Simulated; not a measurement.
**TiC3: which structure is lowest**

2 trial structures of TiC3 are relaxed, then compared.

Program: an electronic-structure code. Level of theory: DFT PBE, scalar-relativistic, plane waves, PAW. These are calculated values, not measurements.

### 1 Starting point

The structure is cubic, space group Pm-3m (No. 221). Conventional cell: a = 3.610 Å, b = 3.610 Å, c = 3.610 Å, α = 90.00°, β = 90.00°, γ = 90.00°. Around Ti (site symmetry m-3m) lie 6 C at 1.80 Å. C (site symmetry 4/mmm) is surrounded by 2 Ti at 1.80 Å.

Structure file:

```cif
data_structure
_symmetry_space_group_name_H-M 'P 1'
_symmetry_Int_Tables_number 1
_cell_length_a 3.6099
_cell_length_b 3.6099
_cell_length_c 3.6099
_cell_angle_alpha 90.000
_cell_angle_beta 90.000
_cell_angle_gamma 90.000
_cell_volume 47.04
loop_
_atom_site_label
_atom_site_type_symbol
_atom_site_fract_x
_atom_site_fract_y
_atom_site_fract_z
_atom_site_occupancy
Ti1 Ti 0.00000 0.00000 0.00000 1
C1 C 0.50000 0.00000 0.00000 1
C2 C 0.00000 0.50000 0.00000 1
C3 C 0.00000 0.00000 0.50000 1
```

This is candidate A: ReO3 type (Pm-3m, No. 221).

### 2 Quick check of gap, pressure and forces (candidate A)

input.yaml reads:

```yaml
crystal:
  lattice:
    - [3.609860087, 0.0, 0.0]
    - [0.0, 3.609860087, 0.0]
    - [0.0, 0.0, 3.609860087]
  atoms:
    - { symbol: Ti, position: [0.0, 0.0, 0.0] }
    - { symbol: C, position: [0.5, 0.0, 0.0] }
    - { symbol: C, position: [0.0, 0.5, 0.0] }
    - { symbol: C, position: [0.0, 0.0, 0.5] }
basis:
  ecutwfc: 420
kpoints:
  mp_grid: { grid: [6, 6, 6] }
hamiltonian:
  xc: pbe
scf:
  occupations: { method: gaussian, width: 0.1 }
  lower_state_search: "off"
output:
  forces: true
  stress: true
  eigenvalues: true
```

Launch:

```
dft run input.yaml --threads 1 --pin off --max-ram 2560MiB --backend cpu --events-out ev --progress --plain --runs-dir out
```

Standard output, shortened:

```text
Warning: RAYON_NUM_THREADS=1 ignored (pool sized by the plan → 1); use --threads N
[...]
Pseudopotentials: kind: paw
Pseudopotential: Ti, paw, valence charge 12, recommended cutoff 420 eV (normal), Ti.paw
Pseudopotential: C, paw, valence charge 4, recommended cutoff 420 eV (normal), C.paw
Functional definition: PBE
[...]
Crystal: 4 atoms, lattice volume = 47.040 Å³
Basis set: ecut = 420 eV, 925 PW (Γ), exchange–correlation on 50×50×50 points (8 copies of the dense FFT grid, shifted against one another)
Bands: 16, of which v1, the nominal top of the filled ones, is band 12 counted from 1 (11 counted from 0)
Symmetry: 48 space group operations
Space group: Pm-3m (ITA 221), of the structure as read, at distance tolerance 3.6e-5 Å
[...]
E sigma→0 (E₀):  -3239.341096 eV
Entropy (-TS):   -0.001613 eV (-0.403 meV/atom)
Fermi energy:    6.899156 eV
[...]
--- Forces (eV/Å), atoms counted from 1 ---
  atom   1  Ti    -0.00000000     0.00000000    -0.00000000
  atom   2  C      0.00000000    -0.00000000    -0.00000000
  atom   3  C     -0.00000000     0.00000000     0.00000000
  atom   4  C     -0.00000000     0.00000000     0.00000000
[...]
--- Stress (GPa, compression-positive) ---
       50.785678      -0.000000       0.000000
       -0.000000      50.785678       0.000000
       -0.000000       0.000000      50.785678
  P = ⅓ Tr σ = 50.7857 GPa (507.857 kbar)
--- Band table (eV; the first three rows and the last of 20) ---
  k-point 0: bands = ["-47.1838", "-23.9677", "-23.9677", "-23.9677", "-5.0215", "-1.8433", "-1.8433", "5.4113", "5.4113", "5.4113", "8.5999", "8.5999", "8.5999", "9.7394", "9.7394", "9.7394"]
[...]
```

Wall time 0.82 s (1 thread of Intel Xeon 6975P-C (Granite Rapids), shared host); peak memory 0.32 GiB.

From the probe: pressure 50.8 GPa, largest force 0.00 eV/Å, gap on this mesh none (metal). With stress or forces this large, a rough relaxation on a coarse mesh goes ahead of the careful one.

### 3 Coarse relaxation (candidate A)

input.yaml, as its differences from that of step 2:

```diff
@@ -23 +23,6 @@
   eigenvalues: true
+relax:
+  adjacent_minimum: "off"
+  f_tol: 0.04
+  max_steps: 70
+  cell: { stress_tol: 0.4 }
```

Launch:

```
dft run input.yaml --threads 1 --pin off --max-ram 2560MiB --backend cpu --events-out ev --progress --plain --runs-dir out
```

Standard output:

```text
Warning: RAYON_NUM_THREADS=1 ignored (pool sized by the plan → 1); use --threads N
Engine: dft, x86_64-unknown-linux-gnu
[... 4 set-up lines as earlier in the session ...]
  parameter kappa = 0.804
  parameter beta = 0.06672455060314922
  exchange = pbe_x(kappa = kappa, mu = beta*pi^2/3)
  correlation = pbe_c(beta = beta)
Crystal: 4 atoms, lattice volume = 47.040 Å³
Basis set: ecut = 420 eV, 925 PW (Γ), exchange–correlation on 50×50×50 points (8 copies of the dense FFT grid, shifted against one another)
Bands: 16, of which v1, the nominal top of the filled ones, is band 12 counted from 1 (11 counted from 0)
[... 2 set-up lines as earlier in the session ...]
k-points: 20 of 216
Non-local potential: Ti, projectors of the file, l = 0: 3, l = 1: 2, l = 2: 3, l = 3: 1
Non-local potential: C, projectors of the file, l = 0: 2, l = 1: 2, l = 2: 1
PAW form: soft (Blöchl's): semilocal exchange-correlation on the pseudo side does not see the compensation charge
PAW one-centre angular grid: Ti, 590 points (default); XC on 64 Gauss nodes
PAW one-centre angular grid: C, 110 points (default); XC on 64 Gauss nodes
Initial density: superposition of atomic densities (neutral atoms: chi_scale 0, normalization atom), corrected by the library's trained network
Initial wavefunctions: pseudopotential atomic-orbital guess
Functional: x = pbe(κ = 0.804, μ = 0.2195149727645171), c = pbe(β = 0.06672455060314922)
SCF iter   1: F=—  HF=-3239.337722 eV  |F-HF|=—  |Δ(HF+E_count)|=         —  Δρ=8.66e-3  dr2=1.78e-2  ethr=1.77e-3  ⟨swp⟩=4.7  Hψ=1548  notcnv=0
preconditioner: auto → none  [insulator: Δε(μ)=0.302 eV  Ē_g=6.892 eV  σ=0.100 eV  W_gap=0.95  n_scr=6 (ndim 8)  ℏωp=21.7 eV  f_vac=0.076  D(μ)=0.32/eV (n_scr^D=0)  ε∞_Penn≈10.9]
SCF iter   2: F=—  HF=-3239.340914 eV  |F-HF|=—  |Δ(HF+E_count)|=   3.19e-3  Δρ=5.13e-3  dr2=9.60e-3  ethr=7.44e-5  ⟨swp⟩=2.6  Hψ=652  notcnv=0  defer=2
SCF iter   3: F=—  HF=-3239.341058 eV  |F-HF|=—  |Δ(HF+E_count)|=   1.43e-4  Δρ=2.89e-3  dr2=2.66e-3  ethr=4.00e-5  ⟨swp⟩=2.3  Hψ=524  notcnv=0  defer=2
SCF iter   4: F=—  HF=-3239.341532 eV  |F-HF|=—  |Δ(HF+E_count)|=   4.75e-4  Δρ=1.07e-3  dr2=2.93e-4  ethr=1.11e-5  ⟨swp⟩=2.1  Hψ=423  notcnv=0  defer=2
SCF iter   5: F=—  HF=-3239.341716 eV  |F-HF|=—  |Δ(HF+E_count)|=   1.83e-4  Δρ=1.88e-4  dr2=7.81e-6  ethr=1.22e-6  ⟨swp⟩=2.0  Hψ=466  notcnv=0  defer=2
SCF iter   6: F=—  HF=-3239.341902 eV  |F-HF|=—  |Δ(HF+E_count)|=   1.87e-4  Δρ=2.34e-5  dr2=1.13e-7  ethr=3.25e-8  ⟨swp⟩=2.1  Hψ=486  notcnv=0  defer=2
SCF iter   7: F=-3239.341903 eV  HF=-3239.341903 eV  |F-HF|=3.64e-9  |Δ(HF+E_count)|=   5.61e-7  Δρ=3.58e-6  dr2=3.90e-9  ethr=4.17e-10  ⟨swp⟩=5.8  Hψ=1372  notcnv=0
SCF 1 converged in 7 iterations: F = -3239.341903 eV  dr2 = 3.90e-9
relax step   1: F+E_penalty+E_count = -3239.34190288 eV  Δ(F+E_penalty+E_count) = +0.000e0 eV  max|allowed force component| = 1.060e-30 eV/Å  Δτ_max = 0.0000 Å  P = +50.786 GPa  Ω = 47.040 Å³  (7 SCF iters, dr2 threshold 1.00e-7 eV, accepted)
Crystal: 4 atoms, lattice volume = 54.189 Å³
Basis set: ecut = 420 eV, 1021 PW (Γ), exchange–correlation on 50×50×50 points (8 copies of the dense FFT grid, shifted against one another)
Initial density: handed on by an earlier stage of this run
Initial wavefunctions: those handed on with the density
iter 1 solved again at ethr=1.73e-3 eV; its pass at ethr=3.10e-3 eV (dr2=4.14e-1 eV) is discarded
SCF iter   1: F=—  HF=-3241.006558 eV  |F-HF|=—  |Δ(HF+E_count)|=         —  Δρ=2.06e-2  dr2=4.20e-1  ethr=1.73e-3  ⟨swp⟩=1.0  Hψ=2277  notcnv=0
preconditioner: auto → LDOS  [insulator: Δε(μ)=0.098 eV  Ē_g=6.362 eV  σ=0.100 eV  W_gap=0.51  n_scr=18 (ndim 8)  ℏωp=20.2 eV  f_vac=0.114  D(μ)=0.88/eV (n_scr^D=6)  ε∞_Penn≈11.1  β→1.0]
SCF iter   2: F=—  HF=-3241.044575 eV  |F-HF|=—  |Δ(HF+E_count)|=   3.80e-2  Δρ=3.07e-2  dr2=6.49e-1  ethr=1.73e-3  ⟨swp⟩=2.5  Hψ=682  notcnv=0
SCF iter   3: F=—  HF=-3240.908247 eV  |F-HF|=—  |Δ(HF+E_count)|=   1.36e-1  Δρ=2.04e-3  dr2=3.27e-3  ethr=1.73e-3  ⟨swp⟩=2.9  Hψ=710  notcnv=0
SCF iter   4: F=—  HF=-3240.908101 eV  |F-HF|=—  |Δ(HF+E_count)|=   1.46e-4  Δρ=5.39e-4  dr2=1.51e-4  ethr=1.36e-5  ⟨swp⟩=2.0  Hψ=494  notcnv=0
SCF iter   5: F=—  HF=-3240.908252 eV  |F-HF|=—  |Δ(HF+E_count)|=   1.51e-4  Δρ=1.10e-4  dr2=6.10e-6  ethr=6.31e-7  ⟨swp⟩=2.0  Hψ=441  notcnv=0
SCF iter   6: F=-3240.908252 eV  HF=-3240.908252 eV  |F-HF|=1.15e-7  |Δ(HF+E_count)|=   4.11e-8  Δρ=1.50e-5  dr2=1.40e-7  ethr=1.67e-9  ⟨swp⟩=6.2  Hψ=1590  notcnv=0
SCF 2 converged in 6 iterations: F = -3240.908252 eV  dr2 = 1.40e-7
relax step   2: F+E_penalty+E_count = -3240.90825206 eV  Δ(F+E_penalty+E_count) = -1.566e0 eV  max|allowed force component| = 1.109e-30 eV/Å  Δτ_max = 0.0000 Å  P = +22.639 GPa  Ω = 54.189 Å³  energy of the carried Pulay correction = -1.192e-2 eV  (6 SCF iters, dr2 threshold 4.00e-7 eV, accepted)
Crystal: 4 atoms, lattice volume = 61.703 Å³
Basis set: ecut = 420 eV, 1213 PW (Γ), exchange–correlation on 50×50×50 points (8 copies of the dense FFT grid, shifted against one another)
iter 1 solved again at ethr=1.16e-3 eV; its pass at ethr=3.10e-3 eV (dr2=2.77e-1 eV) is discarded
SCF iter   1: F=—  HF=-3241.593076 eV  |F-HF|=—  |Δ(HF+E_count)|=         —  Δρ=1.56e-2  dr2=2.77e-1  ethr=1.16e-3  ⟨swp⟩=1.0  Hψ=2261  notcnv=0
preconditioner: auto → LDOS  [metal: Δε(μ)=0.022 eV  Ē_g=5.954 eV  σ=0.100 eV  W_gap=0.12  n_scr=18 (ndim 8)  ℏωp=18.9 eV  f_vac=0.131  D(μ)=4.80/eV (n_scr^D=56)  β→1.0]
SCF iter   2: F=—  HF=-3241.527908 eV  |F-HF|=—  |Δ(HF+E_count)|=   6.52e-2  Δρ=7.02e-3  dr2=1.38e-2  ethr=1.16e-3  ⟨swp⟩=2.9  Hψ=626  notcnv=0
SCF iter   3: F=—  HF=-3241.534089 eV  |F-HF|=—  |Δ(HF+E_count)|=   6.18e-3  Δρ=3.98e-3  dr2=1.21e-2  ethr=5.74e-5  ⟨swp⟩=2.0  Hψ=631  notcnv=0
SCF iter   4: F=—  HF=-3241.531651 eV  |F-HF|=—  |Δ(HF+E_count)|=   2.44e-3  Δρ=6.91e-4  dr2=2.72e-4  ethr=5.03e-5  ⟨swp⟩=2.3  Hψ=471  notcnv=0
SCF iter   5: F=—  HF=-3241.531490 eV  |F-HF|=—  |Δ(HF+E_count)|=   1.61e-4  Δρ=2.75e-4  dr2=4.79e-5  ethr=1.14e-6  ⟨swp⟩=2.6  Hψ=517  notcnv=0
SCF iter   6: F=—  HF=-3241.531483 eV  |F-HF|=—  |Δ(HF+E_count)|=   7.36e-6  Δρ=6.10e-5  dr2=2.53e-6  ethr=2.00e-7  ⟨swp⟩=2.0  Hψ=428  notcnv=0
SCF iter   7: F=-3241.531483 eV  HF=-3241.531483 eV  |F-HF|=9.10e-9  |Δ(HF+E_count)|=   5.13e-8  Δρ=2.53e-6  dr2=1.78e-9  ethr=1.67e-9  ⟨swp⟩=5.7  Hψ=1510  notcnv=0
SCF 3 converged in 7 iterations: F = -3241.531483 eV  dr2 = 1.78e-9
relax step   3: F+E_penalty+E_count = -3241.53148288 eV  Δ(F+E_penalty+E_count) = -6.232e-1 eV  max|allowed force component| = 1.039e-30 eV/Å  Δτ_max = 0.0000 Å  P = +5.761 GPa  Ω = 61.703 Å³  energy of the carried Pulay correction = -2.277e-2 eV  (7 SCF iters, dr2 threshold 4.00e-7 eV, accepted)
[... 11 lines left out ...]
relax step   4: F+E_penalty+E_count = -3241.58693726 eV  Δ(F+E_penalty+E_count) = -5.545e-2 eV  max|allowed force component| = 8.547e-31 eV/Å  Δτ_max = 0.0000 Å  P = +0.549 GPa  Ω = 64.764 Å³  energy of the carried Pulay correction = -2.678e-2 eV  (6 SCF iters, dr2 threshold 4.00e-7 eV, accepted)
[... 9 lines left out ...]
relax step   5: F+E_penalty+E_count = -3241.58708594 eV  Δ(F+E_penalty+E_count) = -1.487e-4 eV  max|allowed force component| = 1.015e-30 eV/Å  Δτ_max = 0.0000 Å  P = -0.000 GPa  Ω = 65.104 Å³  energy of the carried Pulay correction = -2.721e-2 eV  (5 SCF iters, dr2 threshold 4.00e-7 eV, accepted)
[... 12 lines left out ...]
relax step   6: F+E_penalty+E_count = -3241.72467201 eV  Δ(F+E_penalty+E_count) = -1.376e-1 eV  max|allowed force component| = 4.273e-31 eV/Å  Δτ_max = 0.0000 Å  P = +2.488 GPa  Ω = 65.104 Å³  stress off target by 2.49e0 GPa  SCF on the basis re-selected at this cell (its energy is not comparable with the rows above)  (7 SCF iters)
[... 11 lines left out ...]
relax step   7: F+E_penalty+E_count = -3241.73600328 eV  Δ(F+E_penalty+E_count) = -1.133e-2 eV  max|allowed force component| = 3.764e-30 eV/Å  Δτ_max = 0.0000 Å  P = +0.400 GPa  Ω = 66.666 Å³  energy of the carried Pulay correction = -2.626e-3 eV  (6 SCF iters, dr2 threshold 4.00e-7 eV, accepted)
[... 9 lines left out ...]
relax step   8: F+E_penalty+E_count = -3241.73582335 eV  Δ(F+E_penalty+E_count) = +1.799e-4 eV  max|allowed force component| = 9.269e-30 eV/Å  Δτ_max = 0.0000 Å  P = +0.006 GPa  Ω = 66.973 Å³  energy of the carried Pulay correction = -3.195e-3 eV  (4 SCF iters, dr2 threshold 4.00e-7 eV, accepted)
Basis set: ecut = 420 eV, 1357 PW (Γ), exchange–correlation on 60×60×60 points (8 copies of the dense FFT grid, shifted against one another)
iter 1 solved again at ethr=2.75e-7 eV; its pass at ethr=3.10e-3 eV (dr2=6.60e-5 eV) is discarded
SCF iter   1: F=—  HF=-3241.738830 eV  |F-HF|=—  |Δ(HF+E_count)|=         —  Δρ=1.66e-4  dr2=2.52e-6  ethr=2.75e-7  ⟨swp⟩=3.0  Hψ=2257  notcnv=0
preconditioner: auto → LDOS  [insulator: Δε(μ)=0.114 eV  Ē_g=5.760 eV  σ=0.100 eV  W_gap=0.54  n_scr=18 (ndim 8)  ℏωp=18.1 eV  f_vac=0.107  D(μ)=2.67/eV (n_scr^D=26)  ε∞_Penn≈10.9  β→1.0]
SCF iter   2: F=—  HF=-3241.739131 eV  |F-HF|=—  |Δ(HF+E_count)|=   3.00e-4  Δρ=1.76e-5  dr2=1.34e-7  ethr=1.05e-8  ⟨swp⟩=2.0  Hψ=482  notcnv=0
SCF iter   3: F=—  HF=-3241.739131 eV  |F-HF|=—  |Δ(HF+E_count)|=   3.90e-8  Δρ=5.50e-6  dr2=2.02e-8  ethr=5.58e-10  ⟨swp⟩=2.0  Hψ=546  notcnv=0
SCF iter   4: F=-3241.739131 eV  HF=-3241.739131 eV  |F-HF|=4.14e-10  |Δ(HF+E_count)|=   3.13e-9  Δρ=6.40e-7  dr2=1.72e-10  ethr=1.07e-11  ⟨swp⟩=3.0  Hψ=1304  notcnv=0
SCF 9 converged in 4 iterations: F = -3241.739131 eV  dr2 = 1.72e-10
relax step   9: F+E_penalty+E_count = -3241.73913075 eV  Δ(F+E_penalty+E_count) = -3.307e-3 eV  max|allowed force component| = 2.071e-30 eV/Å  Δτ_max = 0.0000 Å  P = +0.016 GPa  Ω = 66.973 Å³  stress off target by 1.63e-2 GPa  SCF on the basis re-selected at this cell (its energy is not comparable with the rows above)  (4 SCF iters)
basis re-selected at this cell: Δ(F+E_penalty+E_count) = -3.307e-3 eV, ΔP = +0.010 GPa vs the last step (what re-selecting the basis moved, of the pressure what is left beyond the Pulay correction that the steps carried, after the strain that the cell walked since its last selection, with what the two solves' SCF thresholds leave and, on support functions, any second-order correction that the steps lacked; it is no measure of the basis error at this ecutwfc). The dense FFT grid was sized anew with the basis: this SCF ran on 30×30×30 points, the steps before it on 27×27×27, so part of this shift can come from that change (see relax.cell in the input reference). This SCF's stress stands 1.63e-2 GPa from its target on what of the cell is left free (relax.cell.stress_tol is 4.00e-1 GPa) and its largest allowed force component is 2.07e-30 eV/Å (relax.f_tol is 4.00e-2 eV/Å): within both
SCF converged after 4 iterations
Free energy (F): -3241.739131 eV
Harris-Foulkes:  -3241.739131 eV  (|F-HF|=4.14e-10)
Internal energy: -3241.725803 eV  (E = F + TS)
E sigma→0 (E₀):  -3241.732467 eV
Entropy (-TS):   -0.013328 eV (-3.332 meV/atom)
Fermi energy:    3.197919 eV
--- Per-component energies (eV) ---
  E_band       = -286.260774
  E_kinetic    = 509.265766
  E_local      = -1895.312666  (includes V_loc(G=0)·N_el)
  E_nonlocal   = 90.049186
  E_hartree    = 741.342426
  E_xc         = -232.559623
  E_vxc        = -288.185553  (∫ρ·V_xc dr)
  E_paw        = -1340.568754  (= ΣΔE_a)
  E_vpaw       = -184.762907  (= ΣTr[D̂ρ^β])
  E_aug_tail   = 0.000115  (compensation charges beyond the density's cutoff)
  E_ewald      = -1113.942254
  E_smearing   = -0.013328  (= −TS)
  E_closure    = -0.000000  (closes the sum)
  Σ components = -3241.739131   (vs F -3241.739131, Δ=0.00e0)
--- Forces (eV/Å), atoms counted from 1 ---
  atom   1  Ti     0.00000000     0.00000000    -0.00000000
  atom   2  C      0.00000000    -0.00000000     0.00000000
  atom   3  C      0.00000000     0.00000000     0.00000000
  atom   4  C      0.00000000     0.00000000    -0.00000000
  max |Σ_I F_I| component: 3.88e-30 eV/Å
--- Stress (GPa, compression-positive) ---
        0.016342       0.000000       0.000000
        0.000000       0.016342      -0.000000
        0.000000      -0.000000       0.016342
  P = ⅓ Tr σ = 0.0163 GPa (0.163 kbar)
--- Band table (eV; the first three rows and the last of 20) ---
  k-point 0: bands = ["-51.7187", "-28.1081", "-28.1081", "-28.1081", "-7.2768", "-4.8179", "-4.8179", "1.9629", "1.9629", "1.9629", "4.8325", "4.8325", "4.8325", "5.8534", "5.8534", "5.8534"]
  k-point 1: bands = ["-51.7187", "-28.1120", "-28.1076", "-28.1076", "-7.1127", "-4.8248", "-4.7977", "1.6782", "2.0303", "2.0303", "4.1611", "4.1611", "4.6738", "5.0029", "5.5817", "5.5817"]
  k-point 2: bands = ["-51.7186", "-28.1198", "-28.1066", "-28.1066", "-6.7310", "-4.8776", "-4.7566", "1.1278", "2.2419", "2.2419", "3.2861", "3.2861", "3.8764", "4.3759", "5.5720", "5.5720"]
  k-point 19: bands = ["-51.7184", "-28.1193", "-28.1193", "-28.1193", "-4.4939", "-4.4939", "-4.4939", "0.1002", "0.5150", "0.5150", "0.5150", "1.1264", "1.1264", "6.4572", "6.4572", "6.4572"]
--- Relaxed structure (7 steps of the walk, 7 accepted, 2 SCFs on fresh bases) ---
  F+E_penalty+E_count = -3241.73913075 eV   max|allowed force component| = 2.071e-30 eV/Å   (the final SCF, on the basis selected at the relaxed cell)
  cell:  # Å, volume = 66.9735 Å³
    - [4.061011919767892, -4.670380115139047e-33, -3.450624483693797e-33]
    - [-5.440752092893941e-33, 4.061011919767892, -1.2839532962581572e-34]
    - [-3.450624483693797e-33, -1.2839532962581572e-34, 4.061011919767892]
  atoms:
    - { symbol: Ti, position: [-4.168119353083585e-37, -1.0420298382757508e-37, 3.473432794126666e-38] }
    - { symbol: C, position: [0.5, 1.736716397112948e-37, 3.4734327942549755e-38] }
    - { symbol: C, position: [6.946865588487714e-37, 0.5, 1.7367163971126005e-37] }
    - { symbol: C, position: [1.3893731177498862e-37, -1.7367163971205119e-37, 0.5] }
```

It took 7.3 s on 1 thread of Intel Xeon 6975P-C (Granite Rapids), shared host; peak memory 0.37 GiB.

Step by step:

```csv
step,E - E(step 1) (eV/cell),largest force component (eV/Å),pressure (GPa),volume (Å³)
1,0.0000,0.0000,50.79,47.04
2,-1.5663,0.0000,22.64,54.19
3,-2.1896,0.0000,5.76,61.70
4,-2.2450,0.0000,0.55,64.76
5,-2.2452,0.0000,0.00,65.10
6,-2.3828,0.0000,2.49,65.10
7,-2.3941,0.0000,0.40,66.67
8,-2.3939,0.0000,0.01,66.97
9,-2.3972,0.0000,0.02,66.97
```

Step 1 is the start. Steps 6, 9 each repeat the geometry before them on a plane-wave basis chosen anew, so the energy can jump there without any move.

|  | before | after | change |
| --- | --- | --- | --- |
| a (Å) | 3.610 | 4.061 | +12.5 % |
| b (Å) | 3.610 | 4.061 | +12.5 % |
| c (Å) | 3.610 | 4.061 | +12.5 % |
| volume (Å³/atom) | 11.76 | 16.74 | +42.4 % |
| shortest distance (Å) | 1.805 | 2.031 | +12.5 % |
| space group (0.01 Å) | Pm-3m | Pm-3m | same |

The run keeps the 48 symmetry operations of the start, so it could not have lowered the symmetry.

[end of part 1 of 4]
